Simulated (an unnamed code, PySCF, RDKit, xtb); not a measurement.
# Which structure has the formula CH3BFMg+?

Task: start from the formula CH3BFMg+ (charge +1), draw up candidate structures, narrow them down in stages, and characterise the one that lies lowest at 600 K.

Plan: many cheap relaxations first (GFN2-xTB), then density-functional screening, relaxation at PBE0-D3(BJ)/pcseg-1, vibrations and a final energy. The numbers are computed, not measured.

7 further runs of the same task are left out: 7 set aside as unsound or not needed.

**1. Candidates**

All bonding patterns within simple valence rules are listed by program: one Lewis structure each, at most two rings and one unusual centre or charged pair. O–O, O–halogen and N–halogen bonds and N–N–N chains are not drawn. That gives 16 candidates.

c019 [CH2+][BH][Mg][F]; c051 [BH+][Mg-]([CH2+])[F]; c371 [BH2][Mg][CH+]F; c384 [CH2+][Mg][BH]F; c508 [BH+][CH2][Mg][F]; c525 FC[B+][MgH]; c619 FB[CH+][MgH]; c685 [BH+][C@H](F)[MgH]; c719 F[CH+][BH][MgH]; c721 [BH+][Mg][CH2]F; c738 B[C+](F)[MgH]; c759 F[B+][CH2][MgH]; c784 C[B+][Mg][F]; c869 [CH2+][B](F)[MgH]; c888 [CH3][Mg][B+]F; c938 B[CH+][Mg][F].

Candidates are built by distance geometry, with a force field where one applies, in up to four conformers (letters a to d). 10 starts with atoms placed at random are added, to find patterns that the rules miss.

**2. Search with GFN2-xTB**

All 26 starts are relaxed the same way. One of them, c759a (enumerated, embedded by distance geometry and UFF), in full:

Contents of start.xyz:

```xyz
7
c759a
C      0.672680     1.496584    -0.102615
B     -0.130628     3.044818    -0.246678
F     -0.655206     3.576504    -0.312246
Mg     0.213997     1.196589    -2.230565
H      1.783547     1.582447     0.017004
H      0.280581     0.684407     0.452762
H     -0.166939     0.920180    -3.914410
```

Command:

```sh
xtb start.xyz --gfn 2 --opt --chrg 1
```

The program printed, shortened:

```text
* xtb version 6.7.1
[...]
          :  # basis functions                  25          :
[...]
          :  # electrons                        18          :
[...]
          :  Hamiltonian                  GFN2-xTB          :
[...]
          :  net charge                          1          :
          :  unpaired electrons                  0          :
[...]
   *** convergence criteria satisfied after 17 iterations ***
[...]
   *** GEOMETRY OPTIMIZATION CONVERGED AFTER 20 ITERATIONS ***
[...]
   *** convergence criteria satisfied after 3 iterations ***
[...]
         ::                     SUMMARY                     ::
         :::::::::::::::::::::::::::::::::::::::::::::::::::::
         :: total energy              -9.748668564278 Eh    ::
         :: gradient norm              0.000511212476 Eh/a0 ::
         :: HOMO-LUMO gap              4.007251350879 eV    ::
         ::.................................................::
         :: SCC energy                -9.851195043195 Eh    ::
         :: -> isotropic ES            0.147292012312 Eh    ::
         :: -> anisotropic ES         -0.008025445446 Eh    ::
         :: -> anisotropic XC         -0.001863306658 Eh    ::
         :: -> dispersion             -0.002076878884 Eh    ::
         :: repulsion energy           0.102526478917 Eh    ::
         :: add. restraining           0.000000000000 Eh    ::
         :: total charge               1.000000000000 e     ::
         :::::::::::::::::::::::::::::::::::::::::::::::::::::
[...]
         9        2.0000           -0.6043501             -16.4452 (HOMO)
        10                         -0.4570863             -12.4380 (LUMO)
[...]
     #   Z          covCN         q      C6AA      α(0)
     1   6 C        3.448    -0.238    28.375     8.063
     2   5 B        2.453     0.405    18.329     7.653
     3   9 F        1.086    -0.105    10.293     3.791
     4  12 Mg       2.732     0.526   104.033    23.780
     5   1 H        0.924     0.175     1.236     1.739
     6   1 H        0.924     0.174     1.238     1.740
     7   1 H        0.853     0.064     2.174     2.311
[...]
     #   Z sym  total        # sym  WBO       # sym  WBO       # sym  WBO
 ---------------------------------------------------------------------------
     1   6 C    3.953 --     2 B    1.790     6 H    0.856     5 H    0.855
                             4 Mg   0.314
     2   5 B    3.242 --     1 C    1.790     3 F    1.195     4 Mg   0.112
     3   9 F    1.482 --     2 B    1.195     4 Mg   0.180
     4  12 Mg   1.599 --     7 H    0.919     1 C    0.314     3 F    0.180
                             2 B    0.112
     5   1 H    0.969 --     1 C    0.855
     6   1 H    0.970 --     1 C    0.856
     7   1 H    0.996 --     4 Mg   0.919
 ---------------------------------------------------------------------------
[...]
molecular dipole:
                 x           y           z       tot (Debye)
 q only:        0.534       3.031      -2.458
   full:        0.505       3.434      -1.687       9.808
molecular quadrupole (traceless):
[...]
          | TOTAL ENERGY               -9.748668564278 Eh   |
          | GRADIENT NORM               0.000511212476 Eh/α |
          | HOMO-LUMO GAP               4.007251350879 eV   |
           -------------------------------------------------
[...]
```

**3. What the search left**

24 of the 26 relaxations converged; 10 ended on a minimum already found. 14 distinct structures remain:

| label | start | SMILES after | spin | energy (kcal/mol) | note |
| --- | --- | --- | --- | --- | --- |
| c712 | random | [BH]1[CH2][Mg][F]1 ‡ | singlet | 0.0 |  |
| c619a | drawn and random | [F][B]1[CH2][MgH]1 ‡ | singlet | 15.5 | bonds changed |
| c508a | drawn and random | [F][Mg]1[BH][CH2]1 ‡ | singlet | 23.4 | bonds changed |
| c784a | drawn | C[B+][Mg][F] | singlet | 34.1 |  |
| c719a | drawn | [BH][CH]1[F][MgH]1 ‡ | singlet | 46.3 | bonds changed |
| c964 | random | [FH][Mg]1[BH][CH]1 ‡ | singlet | 51.9 |  |
| c938a | drawn | [F][Mg]1[BH2][CH]1 ‡ | singlet | 52.7 | bonds changed |
| c738a | drawn and random | [BH2][C]1[F][MgH]1 ‡ | singlet | 68.4 | bonds changed |
| c525a | drawn | [B]1[CH2][F][MgH]1 ‡ | singlet | 75.5 | bonds changed |
| c384a | drawn | [CH2+][Mg][BH]F | singlet | 86.7 |  |
| c725 | random | [H][H][Mg]1[C][BH][F]1 ‡ | singlet | 100.8 |  |
| c051a | drawn | [BH][F][Mg][CH2] ‡ | singlet | 108.1 | bonds changed |
| c371a | drawn | [BH2][Mg][CH+]F | singlet | 109.9 |  |
| c300 | random | [FH][C]1[BH][MgH]1 ‡ | singlet | 123.3 |  |

‡ marks the bonded skeleton alone, with all bonds drawn single: no Lewis structure was assigned that passes a check against the bond lengths.

**4. Second filter: single points**

A choice of the minima (the low ones first, few conformers of a pattern, up to a cap) and the lowest that fell apart get a single point at r2SCAN-D4/def2-SVP on the tight-binding geometry, and one at HF/STO-3G for comparison. The lowest singlets are also tried as triplets at the same geometry (label ending in t). The first, c712:

Contents of input.yaml:

```yaml
basis:
  gaussian: {orbitals: def2-SVP}
crystal:
  periodic: [false, false, false]
  atoms:
    - {symbol: C, position_ang: [-0.254909, 0.397784, -0.508378]}
    - {symbol: B, position_ang: [0.744016, 0.579570, 0.665907]}
    - {symbol: F, position_ang: [0.113154, 0.498580, 1.861490]}
    - {symbol: Mg, position_ang: [-1.750173, 0.022555, 0.915748]}
    - {symbol: H, position_ang: [-0.478056, 1.307439, -1.082091]}
    - {symbol: H, position_ang: [1.897194, 0.772413, 0.654372]}
    - {symbol: H, position_ang: [-0.060115, -0.421920, -1.210408]}
total_charge: 1
hamiltonian: {xc: r2scan, dispersion: d4}
scf: {lower_state_search: off}
```

Command:

```sh
dft run input.yaml --threads 1 --pin off --max-ram 2610MiB --events-out events.jsonl --progress --plain --runs-dir runs
```

The program printed, shortened:

```text
Warning: RAYON_NUM_THREADS=1 ignored (pool sized by the plan → 1); use --threads N
Functional definition: r2SCAN
  name "r2SCAN"
[...]
813 factors; their error is unknown
[...]
mean field -9908.97044384 eV, -364.1479472698 hartree, gradient 3.4e-6 eV, S^2 0.000000; 0 other end points of the search recorded, 0 dependent functions left out
reference -9908.97045989 eV, -364.1479478596 hartree; 17, 17 occupied and 58, 58 virtual orbitals, 813 factors
Total energy: -9908.99027720 eV, -364.1486761322 hartree
Checks for a lower state left out: stability, starts, cluster_reference, orbital_swaps, neighbouring_geometries, increment
```

Wall time 4.5 s (1 thread of AMD EPYC (Zen 3), shared host); peak memory 0.11 GiB.

Relative energies in kcal/mol, each column from its lowest structure that stays in one piece:

| label | SMILES | spin | GFN2-xTB | HF/STO-3G | r2SCAN-D4/def2-SVP |
| --- | --- | --- | --- | --- | --- |
| c712 | [BH]1[CH2][Mg][F]1 ‡ | singlet | 0.0 | 0.0 | 0.0 |
| c508a | [F][Mg]1[BH][CH2]1 ‡ | singlet | 23.4 | 69.9 | 33.3 |
| c784a | C[B+][Mg][F] | singlet | 34.1 | 60.2 | 34.3 |
| c619a | [F][B]1[CH2][MgH]1 ‡ | singlet | 15.5 | 61.2 | 39.1 |
| c712t | [BH]1[CH2][Mg][F]1 ‡ | triplet | – | – | 50.8 |
| c784at | C[B+][Mg][F] | triplet | – | – | 111.5 |
| c508at | [F][Mg]1[BH][CH2]1 ‡ | triplet | – | – | 113.5 |

‡ marks the bonded skeleton alone, with all bonds drawn single: no Lewis structure was assigned that passes a check against the bond lengths.

**5. Relaxing the best candidates**

3 candidates are relaxed at PBE0-D3(BJ)/pcseg-1 (chosen among the lowest in one piece). The first, c712:

Contents of input.yaml:

```yaml
crystal:
  periodic: [false, false, false]
  atoms:
    - symbol: C
      position_ang: [-0.254909, 0.397784, -0.508378]
    - symbol: B
      position_ang: [0.744016, 0.579570, 0.665907]
    - symbol: F
      position_ang: [0.113154, 0.498580, 1.861490]
    - symbol: Mg
      position_ang: [-1.750173, 0.022555, 0.915748]
    - symbol: H
      position_ang: [-0.478056, 1.307439, -1.082091]
    - symbol: H
      position_ang: [1.897194, 0.772413, 0.654372]
    - symbol: H
      position_ang: [-0.060115, -0.421920, -1.210408]
basis:
  gaussian: {orbitals: pcseg-1.json}
total_charge: 1
hamiltonian: {xc: {name: PBE0}, dispersion: d3bj}
scf: {lower_state_search: off}
relax: {f_tol: 0.003}
```

The basis set pcseg-1 is read from a file made from the Basis Set Exchange's data (not shown).

Command:

```sh
dft run input.yaml --threads 1 --pin off --max-ram 2610MiB --events-out events.jsonl --progress --plain --runs-dir runs
```

The program printed, shortened:

```text
Warning: RAYON_NUM_THREADS=1 ignored (pool sized by the plan → 1); use --threads N
[...]
Functional definition: PBE0
  name "PBE0"
[...]
743 factors; integrals over basis functions are off by at most 2.4e-4 eV
[...]
mean field -9908.17406885 eV, -364.1186810288 hartree, gradient 2.4e-6 eV, S^2 0.000000; 0 other end points of the search recorded, 0 dependent functions left out
[...]
reference -9908.17410342 eV, -364.1186822992 hartree; 17, 17 occupied and 50, 50 virtual orbitals, 743 factors
relax step   1: F+E_penalty+E_count = -9908.27535509 eV  Δ(F+E_penalty+E_count) = +0.000e0 eV  max|allowed force component| = 1.799e0 eV/Å  Δτ_max = 0.0000 Å  (15 SCF iters, accepted)
[...]
relax step   5: F+E_penalty+E_count = -9908.34395486 eV  Δ(F+E_penalty+E_count) = -4.885e-4 eV  max|allowed force component| = 5.070e-2 eV/Å  Δτ_max = 0.0041 Å  (14 SCF iters, accepted)
[...]
relax step  16: F+E_penalty+E_count = -9908.34553517 eV  Δ(F+E_penalty+E_count) = -2.383e-6 eV  max|allowed force component| = 1.557e-3 eV/Å  Δτ_max = 0.0022 Å  (13 SCF iters, accepted)
Total energy: -9908.34556915 eV, -364.1249835484 hartree
Atom 0 at    -0.263171     0.357734    -0.510565 Å, force     0.000651    -0.000017    -0.001217 eV/Å
Atom 1 at     0.740951     0.576856     0.625351 Å, force    -0.000963     0.000075     0.001557 eV/Å
Atom 2 at     0.085583     0.647369     1.872640 Å, force     0.000583     0.000117    -0.000280 eV/Å
Atom 3 at    -1.746190    -0.025509     0.940475 Å, force    -0.000945    -0.000201     0.000176 eV/Å
Atom 4 at    -0.536443     1.298919    -1.020241 Å, force     0.000063    -0.000552     0.000097 eV/Å
Atom 5 at     1.927215     0.662332     0.682931 Å, force     0.000941     0.000095    -0.000425 eV/Å
Atom 6 at     0.003166    -0.361280    -1.293951 Å, force    -0.000329     0.000483     0.000092 eV/Å
Dipole moment:    -1.219836    -0.341951     0.223245 e Å
Checks for a lower state left out: stability, starts, cluster_reference, orbital_swaps, neighbouring_geometries, increment
```

It took 84 s on 1 thread of AMD EPYC (Zen 3), shared host; peak memory 0.16 GiB.

Energy change by step (eV): 0.0000, -0.0501, -0.0578, -0.0681, -0.0686, -0.0689, -0.0690, -0.0693, -0.0680, -0.0696, -0.0700, -0.0699, -0.0701, -0.0702, -0.0702, -0.0702.

After the run. Bond lengths: C1–B2 1.532 Å, B2–F3 1.411 Å, C1–Mg4 2.110 Å, F3–Mg4 2.163 Å, C1–H5 1.105 Å, B2–H6 1.191 Å, C1–H7 1.096 Å. Some angles: C1–B2–F3 111.0°, B2–C1–Mg4 88.7°, B2–F3–Mg4 89.8°, C1–Mg4–F3 69.2°, C1–B2–H6 134.4°, F3–B2–H6 114.6°, B2–C1–H5 112.5°, B2–C1–H7 117.7°, Mg4–C1–H5 107.3°, Mg4–C1–H7 122.9°.

**6. After refinement**

| label | spin | r2SCAN-D4/def2-SVP (kcal/mol) | PBE0-D3(BJ)/pcseg-1, relaxed (kcal/mol) | time | note |
| --- | --- | --- | --- | --- | --- |
| c712 | singlet | 0.0 | 0.0 | 84 s |  |
| c508a | singlet | 33.3 | 22.8 | 68 s | rearranged to [BH+][CH2][Mg][F] |
| c784a | singlet | 34.3 | 32.3 | 34 s |  |

c712: Bond lengths: C1–B2 1.532 Å, B2–F3 1.411 Å, C1–Mg4 2.110 Å, F3–Mg4 2.163 Å, C1–H5 1.105 Å, B2–H6 1.191 Å, C1–H7 1.096 Å. Some angles: C1–B2–F3 111.0°, B2–C1–Mg4 88.7°, B2–F3–Mg4 89.8°, C1–Mg4–F3 69.2°, C1–B2–H6 134.4°, F3–B2–H6 114.6°, B2–C1–H5 112.5°, B2–C1–H7 117.7°, Mg4–C1–H5 107.3°, Mg4–C1–H7 122.9°.

c508a: Bond lengths: C1–B2 1.416 Å, C1–Mg4 2.222 Å, F3–Mg4 1.736 Å, B2–H5 1.182 Å, C1–H6 1.106 Å, C1–H7 1.106 Å. Angles: B2–C1–Mg4 114.2°, C1–Mg4–F3 171.9°, C1–B2–H5 177.2°, B2–C1–H6 112.6°, B2–C1–H7 112.6°, Mg4–C1–H6 102.9°, Mg4–C1–H7 103.0°, H6–C1–H7 110.8°.

c784a: Bond lengths: C1–B2 1.469 Å, B2–Mg4 2.353 Å, F3–Mg4 1.737 Å, C1–H5 1.106 Å, C1–H6 1.106 Å, C1–H7 1.106 Å. Angles: C1–B2–Mg4 180.0°, B2–Mg4–F3 179.9°, B2–C1–H5 110.7°, B2–C1–H6 110.7°, B2–C1–H7 110.7°, H5–C1–H6 108.2°, H5–C1–H7 108.2°, H6–C1–H7 108.2°.

**7. Harmonic analysis of the finalists**

The lowest few in one piece go on as finalists. Harmonic vibrations at PBE0-D3(BJ)/pcseg-1 test each finalist and give the zero-point energy and the thermal terms. The first, c712:

Contents of input.yaml:

```yaml
crystal:
  periodic: [false, false, false]
  atoms:
    - {symbol: C, position_ang: [-0.263171, 0.357734, -0.510565]}
    - {symbol: B, position_ang: [0.740951, 0.576856, 0.625351]}
    - {symbol: F, position_ang: [0.085583, 0.647369, 1.872640]}
    - {symbol: Mg, position_ang: [-1.746190, -0.025509, 0.940475]}
    - {symbol: H, position_ang: [-0.536443, 1.298919, -1.020241]}
    - {symbol: H, position_ang: [1.927215, 0.662332, 0.682931]}
    - {symbol: H, position_ang: [0.003166, -0.361280, -1.293951]}
basis:
  gaussian:
    orbitals: pcseg-1.json
total_charge: 1
hamiltonian:
  xc: pbe0
  dispersion: d3bj
scf:
  lower_state_search: off
phonons: {}
```

The basis set pcseg-1 is read from a file made from the Basis Set Exchange's data (not shown).

Command:

```sh
dft run input.yaml --threads 1 --pin off --max-ram 2610MiB --events-out events.jsonl --progress --plain --runs-dir runs
```

The program printed, shortened:

```text
Warning: RAYON_NUM_THREADS=1 ignored (pool sized by the plan → 1); use --threads N
Functional definition: PBE0
  name "PBE0"
[...]
740 factors; integrals over basis functions are off by at most 4.6e-4 eV
[...]
mean field -9908.24443384 eV, -364.1212668943 hartree, gradient 2.4e-6 eV, S^2 0.000000; 0 other end points of the search recorded, 0 dependent functions left out
[...]
reference -9908.24446778 eV, -364.1212681416 hartree; 17, 17 occupied and 50, 50 virtual orbitals, 740 factors
[...]
740 factors; integrals over basis functions are off by at most 4.6e-4 eV
mean field -9908.24435758 eV, -364.1212640918 hartree, gradient 9.8e-7 eV, S^2 0.000000; 0 other end points of the search recorded, 0 dependent functions left out
[...]
reference -9908.24439155 eV, -364.1212653401 hartree; 17, 17 occupied and 50, 50 virtual orbitals, 740 factors
[...]
740 factors; integrals over basis functions are off by at most 4.6e-4 eV
[...]
Total energy: -9908.34557506 eV, -364.1249837657 hartree
Atom 0 at    -0.263171     0.357734    -0.510565 Å, force     0.000665    -0.000030    -0.001205 eV/Å
Atom 1 at     0.740951     0.576856     0.625351 Å, force    -0.000957     0.000095     0.001481 eV/Å
Atom 2 at     0.085583     0.647369     1.872640 Å, force     0.000494     0.000091    -0.000216 eV/Å
Atom 3 at    -1.746190    -0.025509     0.940475 Å, force    -0.000881    -0.000168     0.000206 eV/Å
Atom 4 at    -0.536443     1.298919    -1.020241 Å, force     0.000059    -0.000563     0.000089 eV/Å
Atom 5 at     1.927215     0.662332     0.682931 Å, force     0.000945     0.000085    -0.000427 eV/Å
Atom 6 at     0.003166    -0.361280    -1.293951 Å, force    -0.000325     0.000490     0.000072 eV/Å
Dipole moment:    -1.219835    -0.341952     0.223244 e Å
Vibrations: 78.51 205.45 440.88 477.58 622.33 679.27 837.25 947.40 977.76 1015.87 1171.05 1361.13 2778.12 3075.89 3179.26 cm⁻¹, zero-point energy 1.106419 eV
Checks for a lower state left out: stability, starts, cluster_reference, orbital_swaps, neighbouring_geometries, increment
```

It took 2.5 min on 1 thread of AMD EPYC (Zen 3), shared host; peak memory 0.14 GiB.

**8. Zero-point energy and free-energy terms**

At 600 K and 1 atm, ideal gas, rigid rotor and harmonic oscillator:

| label | SMILES | spin | point group | lowest mode (cm⁻¹) | zero-point (kcal/mol) | G − E (kcal/mol) |
| --- | --- | --- | --- | --- | --- | --- |
| c712 | [BH]1[CH2][Mg][F]1 ‡ | singlet | C1 | 79 | 25.5 | -17.2 |
| c508a | [BH+][CH2][Mg][F] | singlet | Cs | 38 | 23.8 | -22.1 |
| c784a | C[B+][Mg][F] | singlet | C3v | 61 | 24.6 | -19.1 |

Chiral structures get −RT ln 2 for their mirror image.

‡ marks the bonded skeleton alone, with all bonds drawn single: no Lewis structure was assigned that passes a check against the bond lengths.

**9. Energies at the top level**

Each finalist gets a single point at CCSD(T)/def2-TZVP.

c712, CCSD(T)/def2-TZVP:

input.yaml, as its differences from that of step 7:

```diff
@@ -11,10 +11,4 @@
 basis:
-  gaussian:
-    orbitals: pcseg-1.json
+  gaussian: {orbitals: def2-TZVP}
 total_charge: 1
-hamiltonian:
-  xc: pbe0
-  dispersion: d3bj
-scf:
-  lower_state_search: off
-phonons: {}
+correlation: {method: ccsd_t, frozen_orbitals: {Mg: 1, B: 1, F: 1, C: 1, H: 0}}
```

Command:

```sh
dft run input.yaml --threads 1 --pin off --max-ram 2610MiB --events-out events.jsonl --progress --plain --runs-dir runs
```

The program printed, shortened:

```text
Warning: RAYON_NUM_THREADS=1 ignored (pool sized by the plan → 1); use --threads N
Functional definition: HF
  name "HF"
[...]
1028 factors; integrals over basis functions are off by at most 1.1e-3 eV
[...]
mean field -9883.54275727 eV, -363.2134970238 hartree, gradient 5.2e-6 eV, S^2 0.000000; 0 other end points of the search recorded, 0 dependent functions left out
4 core orbitals not correlated: weight in the atoms' cores, before any rotation towards them, 1.000 or more for the frozen orbitals, at most 0.000 for the correlated occupied ones
reference -9883.54275727 eV, -363.2134970238 hartree; 13, 13 occupied and 126, 126 virtual orbitals, 1028 factors
second order -18.92881429 eV of doubles, -0.00000000 eV of singles
cycle   1  -19.18634015 eV  change   -2.6e-1 eV  update   8.9e-2
[...]
cycle  10  -19.63897110 eV  change   -1.3e-5 eV  update   2.3e-5
perturbative correction -0.58943861 eV, -0.0216614693 hartree
Total energy: -9903.77116698 eV, -363.9568773692 hartree
```

Run time: 99 s. Hardware: 1 thread of AMD EPYC (Zen 3), shared host; peak memory 1 GiB.

**10. c508a at CCSD(T)/def2-TZVP**

Contents of input.yaml:

```yaml
crystal:
  periodic: [false, false, false]
  atoms:
    - symbol: C
      position_ang: [-2.463781, 0.059072, 1.476648]
    - symbol: B
      position_ang: [-2.482571, 1.050846, 2.487210]
    - symbol: F
      position_ang: [-0.109432, -2.937126, 2.511021]
    - symbol: Mg
      position_ang: [-1.171107, -1.688553, 1.938912]
    - symbol: H
      position_ang: [-2.461262, 1.845685, 3.361854]
    - symbol: H
      position_ang: [-2.044525, 0.432257, 0.523774]
    - symbol: H
      position_ang: [-3.456096, -0.402026, 1.316274]
basis:
  gaussian:
    orbitals: def2-TZVP
total_charge: 1
correlation:
  method: ccsd_t
  frozen_orbitals: {Mg: 1, B: 1, F: 1, C: 1, H: 0}
```

Command:

```sh
dft run input.yaml --threads 1 --pin off --max-ram 2610MiB --events-out events.jsonl --progress --plain --runs-dir runs
```

The program printed, shortened:

```text
Warning: RAYON_NUM_THREADS=1 ignored (pool sized by the plan → 1); use --threads N
Functional definition: HF
  name "HF"
[...]
1025 factors; integrals over basis functions are off by at most 1.2e-3 eV
[...]
mean field -9883.13959005 eV, -363.1986809018 hartree, gradient 1.9e-6 eV, S^2 0.000000; 0 other end points of the search recorded, 0 dependent functions left out
4 core orbitals not correlated: weight in the atoms' cores, before any rotation towards them, 1.000 or more for the frozen orbitals, at most 0.000 for the correlated occupied ones
reference -9883.13959005 eV, -363.1986809018 hartree; 13, 13 occupied and 126, 126 virtual orbitals, 1025 factors
second order -18.66746819 eV of doubles, -0.00000000 eV of singles
cycle   1  -18.93219871 eV  change   -2.6e-1 eV  update   9.5e-2
[...]
cycle  12  -19.38402625 eV  change    5.5e-6 eV  update   5.4e-6
perturbative correction -0.55156060 eV, -0.0202694781 hartree
Total energy: -9903.07517690 eV, -363.9313002055 hartree
```

It took 1.8 min on 1 thread of AMD EPYC (Zen 3), shared host; peak memory 1 GiB.

(Part 1 of 2 ends here.)
